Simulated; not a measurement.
# SbRh: a trial structure relaxed, part 2 of 2

Where does SbRh go from the start given, AuCd (B19) type (Pmma, No. 51)?

DFT PBE, scalar-relativistic, plane waves, PAW. Earlier steps stand in the parts before.

### 4 Relaxing cell and atoms

input.yaml

```yaml
crystal:
  lattice:
    - [4.5610772573, 0.0, 0.0]
    - [0.0, 3.2464781108, 0.0]
    - [0.0, 0.0, 5.0961769979]
  atoms:
    - { symbol: Sb, position: [0.75, 0.0, 0.7488243175] }
    - { symbol: Sb, position: [0.25, 0.0, 0.2511756825] }
    - { symbol: Rh, position: [0.75, 0.5, 0.1838253838] }
    - { symbol: Rh, position: [0.25, 0.5, 0.8161746162] }
basis:
  ecutwfc: 420
kpoints:
  mp_grid: { grid: [10, 14, 10] }
hamiltonian:
  xc: pbe
scf:
  occupations: { method: gaussian, width: 0.1 }
output:
  forces: true
  stress: true
  eigenvalues: true
relax:
  adjacent_minimum: "off"
  f_tol: 0.01
  max_steps: 80
  cell: { stress_tol: 0.05 }
```

The run is started by

```bash
> dft run input.yaml --threads 1 --pin off --max-ram 2560MiB --backend cpu --events-out ev --progress --plain --runs-dir out
```

What it wrote:

```text
Warning: RAYON_NUM_THREADS=1 ignored (pool sized by the plan → 1); use --threads N
Engine: dft, aarch64-unknown-linux-gnu
Pseudopotentials: kind: paw
Pseudopotential: Sb, paw, valence charge 15, recommended cutoff 420 eV (normal), Sb.paw
Pseudopotential: Rh, paw, valence charge 17, recommended cutoff 420 eV (normal), Rh.paw
Functional definition: PBE
  parameter kappa = 0.804
  parameter beta = 0.06672455060314922
  exchange = pbe_x(kappa = kappa, mu = beta*pi^2/3)
  correlation = pbe_c(beta = beta)
Crystal: 4 atoms, lattice volume = 75.461 Å³
Basis set: ecut = 420 eV, 1509 PW (Γ), exchange–correlation on 64×48×72 points (8 copies of the dense FFT grid, shifted against one another)
Bands: 39, of which v1, the nominal top of the filled ones, is band 32 counted from 1 (31 counted from 0)
Symmetry: 8 space group operations
Space group: Pmma (ITA 51), of the structure as read, at distance tolerance 4.2e-5 Å
k-points: 288 of 1400
Non-local potential: Sb, projectors of the file, l = 0: 2, l = 1: 2, l = 2: 2, l = 3: 2
Non-local potential: Rh, projectors of the file, l = 0: 3, l = 1: 2, l = 2: 2, l = 3: 1
PAW form: soft (Blöchl's): semilocal exchange-correlation on the pseudo side does not see the compensation charge
PAW one-centre angular grid: Sb, 590 points (default); XC on 64 Gauss nodes
PAW one-centre angular grid: Rh, 590 points (default); XC on 64 Gauss nodes
Initial density: superposition of atomic densities (neutral atoms: chi_scale 0, normalization atom), corrected by the library's trained network
Initial wavefunctions: pseudopotential atomic-orbital guess
Functional: x = pbe(κ = 0.804, μ = 0.2195149727645171), c = pbe(β = 0.06672455060314922)
SCF iter   1: F=—  HF=-25775.306047 eV  |F-HF|=—  |Δ(HF+E_count)|=         —  Δρ=6.13e-3  dr2=9.36e-3  ethr=1.77e-3  ⟨swp⟩=6.5  Hψ=44817  notcnv=0  defer=9
preconditioner: auto → Kerker (q_TF=auto, 2.654 Å⁻¹)  [metal: Δε(μ)=0.004 eV  Ē_g=18.129 eV  σ=0.100 eV  W_gap=0.02  n_scr=20 (ndim 8)  ℏωp=29.6 eV  f_vac=0.000  D(μ)=2.89/eV (n_scr^D=20)]
SCF iter   2: F=—  HF=-25775.306369 eV  |F-HF|=—  |Δ(HF+E_count)|=   3.22e-4  Δρ=3.11e-3  dr2=2.53e-3  ethr=1.46e-5  ⟨swp⟩=2.1  Hψ=15795  notcnv=0  defer=9
SCF iter   3: F=—  HF=-25775.306563 eV  |F-HF|=—  |Δ(HF+E_count)|=   1.94e-4  Δρ=4.55e-4  dr2=1.84e-4  ethr=3.96e-6  ⟨swp⟩=2.4  Hψ=18357  notcnv=0  defer=9
SCF iter   4: F=—  HF=-25775.306547 eV  |F-HF|=—  |Δ(HF+E_count)|=   1.55e-5  Δρ=1.30e-4  dr2=2.11e-5  ethr=2.87e-7  ⟨swp⟩=2.2  Hψ=13769  notcnv=0  defer=9
SCF iter   5: F=—  HF=-25775.306547 eV  |F-HF|=—  |Δ(HF+E_count)|=   3.92e-7  Δρ=3.76e-5  dr2=1.62e-6  ethr=3.29e-8  ⟨swp⟩=2.1  Hψ=13928  notcnv=0  defer=9
SCF iter   6: F=-25775.306547 eV  HF=-25775.306547 eV  |F-HF|=1.35e-8  |Δ(HF+E_count)|=   1.79e-8  Δρ=1.16e-5  dr2=5.91e-8  ethr=1.56e-10  ⟨swp⟩=7.4  Hψ=52909  notcnv=0
SCF 1 converged in 6 iterations: F = -25775.306547 eV  dr2 = 5.91e-8
relax step   1: F+E_penalty+E_count = -25775.30654706 eV  Δ(F+E_penalty+E_count) = +0.000e0 eV  max|allowed force component| = 8.664e-2 eV/Å  Δτ_max = 0.0000 Å  P = +0.349 GPa  Ω = 75.461 Å³  (6 SCF iters, dr2 threshold 1.00e-7 eV, accepted)
Crystal: 4 atoms, lattice volume = 75.410 Å³
Basis set: ecut = 420 eV, 1497 PW (Γ), exchange–correlation on 64×48×72 points (8 copies of the dense FFT grid, shifted against one another)
Initial density: handed on by an earlier stage of this run
Initial wavefunctions: those handed on with the density
iter 1 solved again at ethr=5.05e-6 eV; its pass at ethr=3.10e-3 eV (dr2=3.23e-3 eV) is discarded
SCF iter   1: F=—  HF=-25775.304783 eV  |F-HF|=—  |Δ(HF+E_count)|=         —  Δρ=2.20e-3  dr2=3.30e-3  ethr=5.05e-6  ⟨swp⟩=1.8  Hψ=51634  notcnv=0
preconditioner: auto → Kerker (q_TF=auto, 2.655 Å⁻¹)  [metal: Δε(μ)=0.001 eV  Ē_g=18.085 eV  σ=0.100 eV  W_gap=0.01  n_scr=20 (ndim 8)  ℏωp=29.6 eV  f_vac=0.000  D(μ)=2.99/eV (n_scr^D=28)]
SCF iter   2: F=—  HF=-25775.304233 eV  |F-HF|=—  |Δ(HF+E_count)|=   5.50e-4  Δρ=1.14e-3  dr2=1.12e-3  ethr=5.05e-6  ⟨swp⟩=1.0  Hψ=11232  notcnv=0
SCF iter   3: F=—  HF=-25775.304004 eV  |F-HF|=—  |Δ(HF+E_count)|=   2.29e-4  Δρ=2.44e-4  dr2=4.42e-5  ethr=1.76e-6  ⟨swp⟩=2.0  Hψ=14540  notcnv=0
SCF iter   4: F=—  HF=-25775.304003 eV  |F-HF|=—  |Δ(HF+E_count)|=   1.13e-6  Δρ=5.87e-5  dr2=3.88e-6  ethr=6.91e-8  ⟨swp⟩=2.4  Hψ=16379  notcnv=0
SCF iter   5: F=—  HF=-25775.304003 eV  |F-HF|=—  |Δ(HF+E_count)|=   6.38e-7  Δρ=3.34e-5  dr2=8.22e-7  ethr=6.06e-9  ⟨swp⟩=2.2  Hψ=19343  notcnv=0
SCF iter   6: F=-25775.304002 eV  HF=-25775.304002 eV  |F-HF|=1.75e-8  |Δ(HF+E_count)|=   6.28e-8  Δρ=9.86e-6  dr2=6.20e-8  ethr=6.25e-10  ⟨swp⟩=5.5  Hψ=42211  notcnv=0
SCF 2 converged in 6 iterations: F = -25775.304002 eV  dr2 = 6.20e-8
relax step   2: F+E_penalty+E_count = -25775.30400248 eV  Δ(F+E_penalty+E_count) = +2.545e-3 eV  max|allowed force component| = 1.518e-1 eV/Å  Δτ_max = 0.0331 Å  P = -0.333 GPa  Ω = 75.410 Å³  energy of the carried Pulay correction = +2.399e-5 eV  (6 SCF iters, dr2 threshold 4.00e-7 eV, rejected (line search))
Crystal: 4 atoms, lattice volume = 75.524 Å³
Basis set: ecut = 420 eV, 1501 PW (Γ), exchange–correlation on 64×48×72 points (8 copies of the dense FFT grid, shifted against one another)
iter 1 solved again at ethr=2.21e-6 eV; its pass at ethr=3.10e-3 eV (dr2=1.41e-3 eV) is discarded
SCF iter   1: F=—  HF=-25775.308208 eV  |F-HF|=—  |Δ(HF+E_count)|=         —  Δρ=1.52e-3  dr2=1.48e-3  ethr=2.21e-6  ⟨swp⟩=2.3  Hψ=50902  notcnv=0
preconditioner: auto → Kerker (q_TF=auto, 2.654 Å⁻¹)  [metal: Δε(μ)=0.014 eV  Ē_g=18.105 eV  σ=0.100 eV  W_gap=0.08  n_scr=20 (ndim 8)  ℏωp=29.6 eV  f_vac=0.000  D(μ)=2.96/eV (n_scr^D=20)]
SCF iter   2: F=—  HF=-25775.307947 eV  |F-HF|=—  |Δ(HF+E_count)|=   2.61e-4  Δρ=7.80e-4  dr2=4.56e-4  ethr=2.21e-6  ⟨swp⟩=1.0  Hψ=11280  notcnv=0
SCF iter   3: F=—  HF=-25775.307851 eV  |F-HF|=—  |Δ(HF+E_count)|=   9.54e-5  Δρ=1.76e-4  dr2=1.85e-5  ethr=7.13e-7  ⟨swp⟩=2.0  Hψ=14338  notcnv=0
SCF iter   4: F=—  HF=-25775.307853 eV  |F-HF|=—  |Δ(HF+E_count)|=   1.13e-6  Δρ=3.76e-5  dr2=1.09e-6  ethr=2.89e-8  ⟨swp⟩=2.4  Hψ=16169  notcnv=0
SCF iter   5: F=—  HF=-25775.307852 eV  |F-HF|=—  |Δ(HF+E_count)|=   4.33e-7  Δρ=2.05e-5  dr2=2.66e-7  ethr=1.70e-9  ⟨swp⟩=2.6  Hψ=21446  notcnv=0
SCF iter   6: F=—  HF=-25775.307852 eV  |F-HF|=—  |Δ(HF+E_count)|=   4.38e-9  Δρ=5.78e-6  dr2=2.27e-8  ethr=4.16e-10  ⟨swp⟩=2.1  Hψ=14364  notcnv=0
SCF iter   7: F=—  HF=-25775.307852 eV  |F-HF|=—  |Δ(HF+E_count)|=  8.33e-10  Δρ=2.11e-6  dr2=2.62e-9  ethr=3.55e-11  ⟨swp⟩=2.2  Hψ=13670  notcnv=0
SCF iter   8: F=—  HF=-25775.307852 eV  |F-HF|=—  |Δ(HF+E_count)|=  3.46e-10  Δρ=6.97e-7  dr2=1.88e-10  ethr=4.09e-12  ⟨swp⟩=2.3  Hψ=18018  notcnv=0
SCF iter   9: F=-25775.307852 eV  HF=-25775.307852 eV  |F-HF|=7.28e-12  |Δ(HF+E_count)|=  1.82e-11  Δρ=2.37e-7  dr2=2.34e-11  ethr=1.00e-12  ⟨swp⟩=4.7  Hψ=35609  notcnv=0
SCF 3 converged in 9 iterations: F = -25775.307852 eV  dr2 = 2.34e-11
relax step   3: F+E_penalty+E_count = -25775.30785207 eV  Δ(F+E_penalty+E_count) = -1.305e-3 eV  max|allowed force component| = 1.673e-2 eV/Å  Δτ_max = 0.0103 Å  P = -0.090 GPa  Ω = 75.524 Å³  energy of the carried Pulay correction = -2.921e-5 eV  (9 SCF iters, accepted)
Crystal: 4 atoms, lattice volume = 75.366 Å³
Basis set: ecut = 420 eV, 1505 PW (Γ), exchange–correlation on 64×48×72 points (8 copies of the dense FFT grid, shifted against one another)
iter 1 solved again at ethr=9.88e-8 eV; its pass at ethr=3.10e-3 eV (dr2=6.33e-5 eV) is discarded
SCF iter   1: F=—  HF=-25775.308048 eV  |F-HF|=—  |Δ(HF+E_count)|=         —  Δρ=3.60e-4  dr2=4.53e-5  ethr=9.88e-8  ⟨swp⟩=3.2  Hψ=52385  notcnv=0
preconditioner: auto → Kerker (q_TF=auto, 2.655 Å⁻¹)  [metal: Δε(μ)=0.001 eV  Ē_g=18.109 eV  σ=0.100 eV  W_gap=0.01  n_scr=20 (ndim 8)  ℏωp=29.6 eV  f_vac=0.000  D(μ)=2.97/eV (n_scr^D=20)]
SCF iter   2: F=—  HF=-25775.308049 eV  |F-HF|=—  |Δ(HF+E_count)|=   1.23e-6  Δρ=1.91e-4  dr2=1.81e-5  ethr=7.08e-8  ⟨swp⟩=1.0  Hψ=11232  notcnv=0
SCF iter   3: F=—  HF=-25775.308046 eV  |F-HF|=—  |Δ(HF+E_count)|=   3.09e-6  Δρ=3.63e-5  dr2=2.08e-6  ethr=2.83e-8  ⟨swp⟩=2.4  Hψ=19868  notcnv=0
iter 4 did not close the SCF: its close was put off for the readings that it lacked (scf_convergence_deferred on its scf_iter line)
SCF iter   4: F=-25775.308046 eV  HF=-25775.308046 eV  |F-HF|=3.04e-8  |Δ(HF+E_count)|=   4.16e-7  Δρ=1.49e-5  dr2=9.47e-8  ethr=3.25e-9  ⟨swp⟩=2.0  Hψ=14626  notcnv=0
iter 5 did not close the SCF: its close was put off for the readings that it lacked (scf_convergence_deferred on its scf_iter line)
SCF iter   5: F=-25775.308046 eV  HF=-25775.308046 eV  |F-HF|=1.13e-8  |Δ(HF+E_count)|=   4.59e-9  Δρ=3.48e-6  dr2=1.68e-8  ethr=1.48e-10  ⟨swp⟩=2.9  Hψ=18807  notcnv=0
SCF iter   6: F=-25775.308046 eV  HF=-25775.308046 eV  |F-HF|=3.24e-10  |Δ(HF+E_count)|=   2.99e-9  Δρ=2.10e-6  dr2=1.51e-9  ethr=2.63e-11  ⟨swp⟩=2.0  Hψ=38495  notcnv=0
SCF 4 converged in 6 iterations: F = -25775.308046 eV  dr2 = 1.51e-9
relax step   4: F+E_penalty+E_count = -25775.30804561 eV  Δ(F+E_penalty+E_count) = -1.935e-4 eV  max|allowed force component| = 1.516e-2 eV/Å  Δτ_max = 0.0030 Å  P = +0.058 GPa  Ω = 75.366 Å³  energy of the carried Pulay correction = +4.434e-5 eV  (6 SCF iters, dr2 threshold 1.15e-7 eV, accepted)
Crystal: 4 atoms, lattice volume = 75.372 Å³
iter 1 solved again at ethr=6.67e-8 eV; its pass at ethr=3.10e-3 eV (dr2=4.27e-5 eV) is discarded
SCF iter   1: F=—  HF=-25775.308107 eV  |F-HF|=—  |Δ(HF+E_count)|=         —  Δρ=3.20e-4  dr2=3.41e-5  ethr=6.67e-8  ⟨swp⟩=2.6  Hψ=49043  notcnv=0
preconditioner: auto → Kerker (q_TF=auto, 2.655 Å⁻¹)  [metal: Δε(μ)=0.001 eV  Ē_g=18.108 eV  σ=0.100 eV  W_gap=0.01  n_scr=20 (ndim 8)  ℏωp=29.6 eV  f_vac=0.000  D(μ)=2.98/eV (n_scr^D=20)]
SCF iter   2: F=—  HF=-25775.308116 eV  |F-HF|=—  |Δ(HF+E_count)|=   8.70e-6  Δρ=1.64e-4  dr2=1.08e-5  ethr=5.32e-8  ⟨swp⟩=1.0  Hψ=11232  notcnv=0
SCF iter   3: F=—  HF=-25775.308108 eV  |F-HF|=—  |Δ(HF+E_count)|=   7.79e-6  Δρ=3.25e-5  dr2=1.16e-6  ethr=1.68e-8  ⟨swp⟩=2.8  Hψ=19636  notcnv=0
SCF iter   4: F=—  HF=-25775.308107 eV  |F-HF|=—  |Δ(HF+E_count)|=   2.31e-7  Δρ=9.06e-6  dr2=9.79e-8  ethr=1.81e-9  ⟨swp⟩=2.2  Hψ=13849  notcnv=0
iter 5 did not close the SCF: its close was put off for the readings that it lacked (scf_convergence_deferred on its scf_iter line)
SCF iter   5: F=-25775.308107 eV  HF=-25775.308107 eV  |F-HF|=5.00e-9  |Δ(HF+E_count)|=   1.11e-8  Δρ=3.33e-6  dr2=9.30e-9  ethr=1.53e-10  ⟨swp⟩=2.6  Hψ=17585  notcnv=0
SCF iter   6: F=-25775.308107 eV  HF=-25775.308107 eV  |F-HF|=2.69e-10  |Δ(HF+E_count)|=   2.21e-9  Δρ=1.22e-6  dr2=7.53e-10  ethr=1.45e-11  ⟨swp⟩=2.1  Hψ=40412  notcnv=0
SCF 5 converged in 6 iterations: F = -25775.308107 eV  dr2 = 7.53e-10
relax step   5: F+E_penalty+E_count = -25775.30810748 eV  Δ(F+E_penalty+E_count) = -6.187e-5 eV  max|allowed force component| = 3.067e-3 eV/Å  Δτ_max = 0.0027 Å  P = +0.006 GPa  Ω = 75.372 Å³  energy of the carried Pulay correction = +4.156e-5 eV  (6 SCF iters, dr2 threshold 1.54e-8 eV, accepted)
Initial wavefunctions: pseudopotential atomic-orbital guess (no wavefunctions were taken with the density)
iter 1 solved again at ethr=5.21e-8 eV; its pass at ethr=3.10e-3 eV (dr2=3.34e-5 eV) is discarded
SCF iter   1: F=—  HF=-25775.308044 eV  |F-HF|=—  |Δ(HF+E_count)|=         —  Δρ=5.61e-5  dr2=6.26e-8  ethr=5.21e-8  ⟨swp⟩=3.5  Hψ=72184  notcnv=0
preconditioner: auto → Kerker (q_TF=auto, 2.655 Å⁻¹)  [metal: Δε(μ)=0.001 eV  Ē_g=18.108 eV  σ=0.100 eV  W_gap=0.01  n_scr=20 (ndim 8)  ℏωp=29.6 eV  f_vac=0.000  D(μ)=2.98/eV (n_scr^D=28)]
SCF iter   2: F=—  HF=-25775.308059 eV  |F-HF|=—  |Δ(HF+E_count)|=   1.52e-5  Δρ=2.84e-5  dr2=1.55e-8  ethr=9.77e-11  ⟨swp⟩=2.0  Hψ=20428  notcnv=0
SCF iter   3: F=—  HF=-25775.308061 eV  |F-HF|=—  |Δ(HF+E_count)|=   2.12e-6  Δρ=2.16e-6  dr2=4.00e-10  ethr=2.42e-11  ⟨swp⟩=2.0  Hψ=18185  notcnv=0
SCF iter   4: F=—  HF=-25775.308061 eV  |F-HF|=—  |Δ(HF+E_count)|=   9.74e-9  Δρ=5.13e-7  dr2=7.54e-11  ethr=1.00e-12  ⟨swp⟩=2.0  Hψ=14979  notcnv=0
iter 5 did not close the SCF: its close was put off for the readings that it lacked (scf_convergence_deferred on its scf_iter line)
SCF iter   5: F=-25775.308061 eV  HF=-25775.308061 eV  |F-HF|=0.00e0  |Δ(HF+E_count)|=  2.62e-10  Δρ=7.58e-8  dr2=5.83e-12  ethr=1.00e-12  ⟨swp⟩=1.0  Hψ=11232  notcnv=0
SCF iter   6: F=-25775.308061 eV  HF=-25775.308061 eV  |F-HF|=3.64e-12  |Δ(HF+E_count)|=    0.00e0  Δρ=2.66e-8  dr2=1.02e-12  ethr=1.00e-12  ⟨swp⟩=3.1  Hψ=35076  notcnv=0
SCF 6 converged in 6 iterations: F = -25775.308061 eV  dr2 = 1.02e-12
relax step   6: F+E_penalty+E_count = -25775.30806100 eV  Δ(F+E_penalty+E_count) = +4.648e-5 eV  max|allowed force component| = 3.072e-3 eV/Å  Δτ_max = 0.0000 Å  P = +0.006 GPa  Ω = 75.372 Å³  stress off target by 1.43e-2 GPa  SCF on the basis re-selected at this cell (its energy is not comparable with the rows above)  (6 SCF iters)
basis re-selected at this cell: Δ(F+E_penalty+E_count) = +4.648e-5 eV, ΔP = -0.000 GPa vs the last step (what re-selecting the basis moved, of the pressure what is left beyond the Pulay correction that the steps carried, after the strain that the cell walked since its last selection, with what the two solves' SCF thresholds leave and, on support functions, any second-order correction that the steps lacked; it is no measure of the basis error at this ecutwfc). This SCF's stress stands 1.43e-2 GPa from its target on what of the cell is left free (relax.cell.stress_tol is 5.00e-2 GPa) and its largest allowed force component is 3.07e-3 eV/Å (relax.f_tol is 1.00e-2 eV/Å): within both
SCF converged after 6 iterations
Free energy (F): -25775.308061 eV
Harris-Foulkes:  -25775.308061 eV  (|F-HF|=3.64e-12)
Internal energy: -25775.293159 eV  (E = F + TS)
E sigma→0 (E₀):  -25775.300610 eV
Entropy (-TS):   -0.014902 eV (-3.725 meV/atom)
Fermi energy:    16.617101 eV
--- Per-component energies (eV) ---
  E_band       = -488.204192
  E_kinetic    = 1569.326433
  E_local      = -6475.784290  (includes V_loc(G=0)·N_el)
  E_nonlocal   = 1442.902572
  E_hartree    = 2634.041587
  E_xc         = -722.032398
  E_vxc        = -751.505708  (∫ρ·V_xc dr)
  E_paw        = -16330.872186  (= ΣΔE_a)
  E_vpaw       = -1541.228161  (= ΣTr[D̂ρ^β])
  E_aug_tail   = 0.001754  (compensation charges beyond the density's cutoff)
  E_ewald      = -7892.876632
  E_smearing   = -0.014902  (= −TS)
  E_closure    = 0.000000  (closes the sum)
  Σ components = -25775.308061   (vs F -25775.308061, Δ=0.00e0)
--- Forces (eV/Å), atoms counted from 1 ---
  atom   1  Sb     0.00000000     0.00000000     0.00307167
  atom   2  Sb     0.00000000     0.00000000    -0.00307167
  atom   3  Rh     0.00000000     0.00000000     0.00201579
  atom   4  Rh     0.00000000     0.00000000    -0.00201579
  max |Σ_I F_I| component: 4.34e-19 eV/Å
--- Stress (GPa, compression-positive) ---
        0.014341       0.000000      -0.000000
        0.000000       0.013248       0.000000
       -0.000000       0.000000      -0.008762
  P = ⅓ Tr σ = 0.0063 GPa (0.063 kbar)
--- Band table (eV; the first three rows and the last of 288) ---
  k-point 0: bands = ["-61.3507", "-61.3392", "-29.3897", "-29.3024", "-29.2885", "-29.2639", "-29.2488", "-29.2310", "-12.7042", "-12.6722", "-12.6568", "-12.6339", "-12.6273", "-12.6159", "-12.6084", "-12.5935", "-12.5904", "-12.5603", "4.0522", "6.9691", "11.6705", "12.7041", "13.3143", "13.3347", "13.4373", "14.5183", "14.6925", "14.9694", "15.2023", "15.3600", "15.4907", "15.8930", "17.6658", "18.3740", "18.4656", "19.1041", "21.4080", "21.6219", "24.2155"]
  k-point 1: bands = ["-61.3507", "-61.3392", "-29.3896", "-29.3026", "-29.2883", "-29.2639", "-29.2488", "-29.2313", "-12.7034", "-12.6729", "-12.6545", "-12.6333", "-12.6263", "-12.6162", "-12.6081", "-12.5939", "-12.5912", "-12.5627", "4.1070", "6.8810", "11.6153", "12.7208", "13.2773", "13.2998", "13.5725", "14.5230", "14.6806", "14.9829", "15.1486", "15.3453", "15.3539", "15.9887", "17.6951", "18.3888", "18.5006", "19.0756", "21.4108", "21.9858", "24.3849"]
  k-point 2: bands = ["-61.3506", "-61.3392", "-29.3892", "-29.3029", "-29.2877", "-29.2639", "-29.2489", "-29.2321", "-12.7009", "-12.6749", "-12.6477", "-12.6318", "-12.6236", "-12.6173", "-12.6070", "-12.5949", "-12.5935", "-12.5696", "4.2689", "6.6285", "11.5437", "12.7686", "13.2175", "13.2581", "13.7457", "14.5355", "14.6510", "14.9941", "15.0188", "15.0198", "15.3377", "16.1961", "17.8363", "18.1959", "18.8414", "19.1270", "21.3920", "22.8450", "24.7727"]
  k-point 287: bands = ["-61.3422", "-61.3422", "-29.3596", "-29.3596", "-29.3079", "-29.3079", "-29.2372", "-29.2372", "-12.6604", "-12.6604", "-12.6340", "-12.6340", "-12.6286", "-12.6286", "-12.6021", "-12.6021", "-12.5594", "-12.5594", "7.3727", "7.3727", "11.9716", "11.9716", "12.4793", "12.4793", "13.4827", "13.4827", "14.6000", "14.6000", "14.6986", "14.6986", "16.1787", "16.1787", "16.2462", "16.2462", "18.7065", "18.7065", "20.7132", "20.7132", "26.4082"]
--- Relaxed structure (5 steps of the walk, 4 accepted, 1 SCFs on fresh bases) ---
  F+E_penalty+E_count = -25775.30806100 eV   max|allowed force component| = 3.072e-3 eV/Å   (the final SCF, on the basis selected at the relaxed cell)
  cell:  # Å, volume = 75.3720 Å³
    - [4.547777218278098, -7.899204801349939e-33, -5.404719074607853e-33]
    - [-5.7334566675674715e-33, 3.2591164005738364, -5.918406882650294e-34]
    - [-6.038793792419262e-33, -9.290451988337328e-34, 5.085235099026107]
  atoms:
    - { symbol: Sb, position: [0.7500000000000001, 1.7797100845808384e-34, 0.7466476981173131] }
    - { symbol: Sb, position: [0.25, -1.7797100845808392e-34, 0.2533523018826868] }
    - { symbol: Rh, position: [0.7500000000000001, 0.5, 0.18532839651918503] }
    - { symbol: Rh, position: [0.25, 0.5, 0.8146716034808149] }
```

Wall time 5.1 min (1 thread of Arm Neoverse V1, shared host); peak memory 0.81 GiB.

The steps of the relaxation:

```
step  energy from step 1 (eV/cell)  largest force component (eV/Å)  pressure (GPa)  volume (Å³)
   1                        0.0000                          0.0866            0.35        75.46
   2                        0.0025                          0.1518           -0.33        75.41
   3                       -0.0013                          0.0167           -0.09        75.52
   4                       -0.0015                          0.0152            0.06        75.37
   5                       -0.0016                          0.0031            0.01        75.37
   6                       -0.0015                          0.0031            0.01        75.37
```

Step 1 is the start. Step 6 repeats the geometry before it on a plane-wave basis chosen anew for that cell, so its energy need not be comparable with the rows above. Step 2 was tried and not accepted.

|  | before | after | change |
| --- | --- | --- | --- |
| a (Å) | 4.561 | 4.548 | -0.3 % |
| b (Å) | 3.246 | 3.259 | +0.4 % |
| c (Å) | 5.096 | 5.085 | -0.2 % |
| volume (Å³/atom) | 18.87 | 18.84 | -0.1 % |
| shortest distance (Å) | 2.748 | 2.763 | +0.5 % |
| space group (0.01 Å) | Pmma | Pmma | same |

Forces and stress were held to the start's 8 operations: a distortion of lower symmetry was not tested.

### 5 Results

What follows sums up all 2 parts. Changes of volume or cell count from the first structure of part 1.

Formation energies count from the elements, computed with the same settings in runs not shown here.

| quantity | value |
| --- | --- |
| cell | a = 4.548 Å, b = 3.259 Å, c = 5.085 Å, α = 90.00°, β = 90.00°, γ = 90.00° |
| space group | Pmma (No. 51) |
| volume | 18.84 Å³/atom |
| gap on the mesh | none (metal) |
| formation energy from the elements | -0.137 eV/atom |

What this shows: The space group stayed Pmma, and from the first guess the volume went from 18.31 to 18.84 Å³/atom. With -0.14 eV/atom it lies under the elements, which doesn't yet make it stable against other compounds of them. Spin-orbit coupling is left out for Sb.
